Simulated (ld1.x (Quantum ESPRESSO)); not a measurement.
**A PAW potential for mercury, from input to tests**

Task: generate the file, and judge it by its errors in other configurations, its logarithmic derivatives, its ghosts and its cutoff.

Program: ld1.x (Quantum ESPRESSO) 7.5. Reference atom: LDA (PW92), scalar-relativistic, spherical and spin-unpolarised. All values are calculated.

15 further runs of the same task are left out: 9 that didn't finish, 6 set aside as unsound or not needed.

## (1) The design

The settings as typed:

```
element                 : mercury (Hg, Z = 80)
type                    : PAW
frozen core             : [Kr] 4d10 4f14
valence charge          : 20
reference configuration : 5s2 5p6 5d10 6s2 6p0
partial waves           : 5s (bound): rcut 1.40, rcutus 1.65 bohr; 6s (bound): rcut 1.40, rcutus 1.65 bohr; 5p (bound): rcut 1.45, rcutus 1.85 bohr; 6p (bound, empty): rcut 1.45, rcutus 1.85 bohr; 5d (bound): rcut 1.75, rcutus 1.95 bohr; 5d channel at 0.45 Ry: rcut 1.75, rcutus 1.95 bohr
local potential         : all-electron potential smoothed inside 1.40 bohr (lloc = -1)
core correction         : Bessel-smoothed model core inside 1.65 bohr
augmentation charge     : PSQ, inside the norm-conserving radii
```

## (2) The generation run

Input file Hg.in:

```
 &input
   title='Hg', zed=80., rel=1, dft='PW', iswitch=3,
   config='[Xe] 4f14 5d10 6s2 6p0',
   nld=3, rlderiv=2.15, eminld=-11.0, emaxld=5.0, deld=0.04
 /
 &inputp
   pseudotype=3, lpaw=.true., tm=.true., lloc=-1, rcloc=1.40,
   nlcc=.true., new_core_ps=.true., rcore=1.65,
   which_augfun='PSQ', rmatch_augfun_nc=.true.,
   file_pseudopw='Hg.UPF', file_wfcaegen='ae.wfc', file_wfcncgen='nc.wfc', file_beta='beta', file_chi='chi', file_wfcusgen='us.wfc'
 /
6
5S  1  0   2.00   0.00  1.40  1.65  0.0
6S  2  0   2.00   0.00  1.40  1.65  0.0
5P  2  1   6.00   0.00  1.45  1.85  0.0
6P  3  1   0.00   0.00  1.45  1.85  0.0
5D  3  2  10.00   0.00  1.75  1.95  0.0
5D  3  2   0.00   0.45  1.75  1.95  0.0
 &test
   configts(1)='5s2 5p6 5d10 6s2 6p0'
 /
```

Run with:

```sh
ld1.x < Hg.in > Hg.out
```

Output in Hg.out (without the banner and most projector matrices):

```text
     Program LD1 v.7.5
     --------------------------- All-electron run ----------------------------

     Hg
     scalar relativistic calculation

     atomic number is 80.00
     dft =PW   lsd =0 sic =0 latt =0  beta=0.20 tr2=1.0E-14
     Exchange-correlation= PW
                           (   1   4   0   0   0   0   0)
     mesh =1279 r(mesh) =  98.78773 a.u. xmin = -7.00 dx = 0.01250
     1 Ry =  13.60569312 eV, c = 137.03599908

     n l     nl                  e(Ry)          e(Ha)          e(eV)
     1 0     1S 1( 2.00)     -6109.3419     -3054.6709    -83121.8307
     2 0     2S 1( 2.00)     -1082.8636      -541.4318    -14733.1098
     2 1     2P 1( 6.00)      -934.0125      -467.0063    -12707.8875
     3 0     3S 1( 2.00)      -256.9416      -128.4708     -3495.8682
     3 1     3P 1( 6.00)      -213.9488      -106.9744     -2910.9215
     4 0     4S 1( 2.00)       -56.4431       -28.2215      -767.9468
     4 1     4P 1( 6.00)       -42.3458       -21.1729      -576.1441
     3 2     3D 1(10.00)      -168.6771       -84.3386     -2294.9695
     5 0     5S 1( 2.00)        -8.7139        -4.3570      -118.5589
     5 1     5P 1( 6.00)        -4.9068        -2.4534       -66.7605
     4 2     4D 1(10.00)       -25.6277       -12.8139      -348.6826
     4 3     4F 1(14.00)        -7.0798        -3.5399       -96.3250
     5 2     5D 1(10.00)        -0.7401        -0.3700       -10.0691
     6 0     6S 1( 2.00)        -0.5239        -0.2620        -7.1283
     6 1     6P 1( 0.00)        -0.0870        -0.0435        -1.1835

     final scf error:  6.2E-15 reached in  37 iterations

     Etot =  -39223.948284 Ry,  -19611.974142 Ha, -533669.003419 eV

     Ekin =   44033.233741 Ry,   22016.616871 Ha,  599102.665495 eV
     Encl =  -97747.019435 Ry,  -48873.509717 Ha,-1329915.950119 eV
     Eh   =   15209.060212 Ry,    7604.530106 Ha,  206929.805929 eV
     Exc  =    -719.222802 Ry,    -359.611401 Ha,   -9785.524725 eV

     normalization and overlap integrals

     s(1S/1S) =  1.000000  <r> =   0.0166  <r2> =    0.0004  r(max) =   0.0102
     s(2S/2S) =  1.000000  <r> =   0.0700  <r2> =    0.0058  r(max) =   0.0589
     s(2P/2P) =  1.000000  <r> =   0.0633  <r2> =    0.0049  r(max) =   0.0488
     s(3S/3S) =  1.000000  <r> =   0.1808  <r2> =    0.0374  r(max) =   0.1662
     s(3P/3P) =  1.000000  <r> =   0.1822  <r2> =    0.0385  r(max) =   0.1662
     s(4S/4S) =  1.000000  <r> =   0.3995  <r2> =    0.1801  r(max) =   0.3746
     s(4P/4P) =  1.000000  <r> =   0.4258  <r2> =    0.2060  r(max) =   0.3938
     s(3D/3D) =  1.000000  <r> =   0.1651  <r2> =    0.0319  r(max) =   0.1361
     s(5S/5S) =  1.000000  <r> =   0.9003  <r2> =    0.9094  r(max) =   0.8232
     s(5P/5P) =  1.000000  <r> =   1.0386  <r2> =    1.2205  r(max) =   0.9212
     s(4D/4D) =  1.000000  <r> =   0.4492  <r2> =    0.2331  r(max) =   0.4037
     s(4F/4F) =  1.000000  <r> =   0.4826  <r2> =    0.2811  r(max) =   0.3653
     s(5D/5D) =  1.000000  <r> =   1.5013  <r2> =    2.6962  r(max) =   1.1682
     s(6S/6S) =  1.000000  <r> =   2.6781  <r2> =    8.2411  r(max) =   2.2100
     s(6P/6P) =  1.000000  <r> =   4.3611  <r2> =   22.8725  r(max) =   3.2559

     ------------------------ End of All-electron run ------------------------

     --------------------- Generating PAW atomic setup --------------------

      Generating local potential from pseudized AE potential:
      Matching radius rcloc =   1.4000

      Local pseudo, rcloc= 1.409 Estimated cut-off energy=    12.84 Ry

      Computing core charge for nlcc:

       r > 1.66 : true rho core
      Core charge pseudized with two Bessel functions
      Integrated core pseudo-charge :   0.66
      Wfc-us  5S rcutus= 1.637  Estimated cut-off energy=    21.48 Ry
      Wfc-us  6S rcutus= 1.637  Estimated cut-off energy=    43.53 Ry
      Wfc-us  5P rcutus= 1.855  Estimated cut-off energy=    25.58 Ry
      Wfc-us  6P rcutus= 1.855  Estimated cut-off energy=    47.61 Ry
      Wfc-us  5D rcutus= 1.950  Estimated cut-off energy=    30.90 Ry
      Wfc-us  5D rcutus= 1.950  Estimated cut-off energy=    79.94 Ry

     Required augmentation: PSQ   radius:    1.950000

     Q pseudized with Bessel functions
     Expected ecutrho=     159.1406 due to l1=  1   l2=  2

     Estimated PAW energy = -989.885258 Ryd

     The PAW screened D coefficients
    10.36485     9.48653     0.00000     0.00000     0.00000     0.00000
     9.48653     6.14565     0.00000     0.00000     0.00000     0.00000
     0.00000     0.00000    -0.63236     2.11249     0.00000     0.00000
     0.00000     0.00000     2.11249     1.24420     0.00000     0.00000
     0.00000     0.00000     0.00000     0.00000    -0.09638    -1.05188
     0.00000     0.00000     0.00000     0.00000    -1.05188    -1.32388

     The PAW descreened D coefficients (US)
     6.74815    -1.50362     0.00000     0.00000     0.00000     0.00000
    -1.50362    -3.01719     0.00000     0.00000     0.00000     0.00000
     0.00000     0.00000     4.90108    -0.25075     0.00000     0.00000
     0.00000     0.00000    -0.25075    -2.65776     0.00000     0.00000
     0.00000     0.00000     0.00000     0.00000     4.18418     6.74069
     0.00000     0.00000     0.00000     0.00000     6.74069     0.30034

     ------------------- End of pseudopotential generation -------------------

     [... the all-electron block is printed once more ...]


     Computing logarithmic derivative in   2.14201
     Computing logarithmic derivative in   2.14201
     Computing the partial wave expansion
     R is outside the sphere for l=    0 j= 0.00
     R is outside the sphere for l=    0 j= 0.00
     R is outside the sphere for l=    1 j= 0.00
     R is outside the sphere for l=    1 j= 0.00
     R is outside the sphere for l=    2 j= 0.00
     R is outside the sphere for l=    2 j= 0.00

     ---------------------- Testing the pseudopotential ----------------------

     Hg
     scalar relativistic calculation

     atomic number is 80.00   valence charge is 20.00
     dft = SLA  PW   NOGX NOGC   lsd =0 sic =0 latt =0  beta=0.20 tr2=1.0E-14
     mesh =1279 r(mesh) =  98.78773 xmin = -7.00 dx = 0.01250

     n l     nl             e AE (Ry)        e PS (Ry)    De AE-PS (Ry)
     1 0     5S   1( 2.00)       -8.71392       -8.71383       -0.00008
     2 1     5P   1( 6.00)       -4.90681       -4.90675       -0.00006
     3 2     5D   1(10.00)       -0.74006       -0.74003       -0.00003
     2 0     6S   1( 2.00)       -0.52392       -0.52391       -0.00001
     3 1     6P   1( 0.00)       -0.08699       -0.08698       -0.00000

     eps = 2.6E-15  iter =  6

     Etot =  -39223.948284 Ry,  -19611.974142 Ha, -533669.003419 eV
     Etotps =  -989.885262 Ry,    -494.942631 Ha,  -13468.075097 eV

     Ekin =     516.497474 Ry,     258.248737 Ha,    7027.306137 eV
     Encl =   -1050.037904 Ry,    -525.018952 Ha,  -14286.493483 eV
     Ehrt =     262.878203 Ry,     131.439102 Ha,    3576.640159 eV
     Ecxc =    -719.223036 Ry,    -359.611518 Ha,   -9785.527909 eV
     (Ecc =      -0.475343 Ry,      -0.237672 Ha,      -6.467372 eV)

     ---------------------- End of pseudopotential test ----------------------
```

Run time: 2.1 s. Hardware: 1 thread of Neoverse-V2, shared host. This counts the later configuration tests of the new file too.

Partial waves on a coarse radial grid (AE all-electron, PS pseudo):

```
r (bohr)    5d AE   5d PS
   0.098   0.2965  0.0014
   0.195  -0.0282  0.0106
   0.292  -0.3934  0.0343
   0.390  -0.4033  0.0774
   0.488  -0.1778  0.1414
   0.585   0.1149  0.2238
   0.682   0.3859  0.3208
   0.780   0.6010  0.4266
   0.878   0.7509  0.5322
   0.975   0.8422  0.6280
   1.072   0.8882  0.7079
   1.170   0.9003  0.7669
   1.268   0.8880  0.8011
   1.365   0.8597  0.8106
   1.463   0.8208  0.7982
   1.560   0.7762  0.7687
   1.658   0.7283  0.7272
   1.755   0.6800  0.6804
   1.852   0.6323  0.6325
   1.950   0.5856  0.5856
   2.047   0.5415  0.5415
   2.145   0.4994  0.4994
   2.242   0.4602  0.4602
   2.340   0.4233  0.4233
   2.438   0.3890  0.3890
   2.535   0.3576  0.3576
```

(Continued in part 2 of 2.)
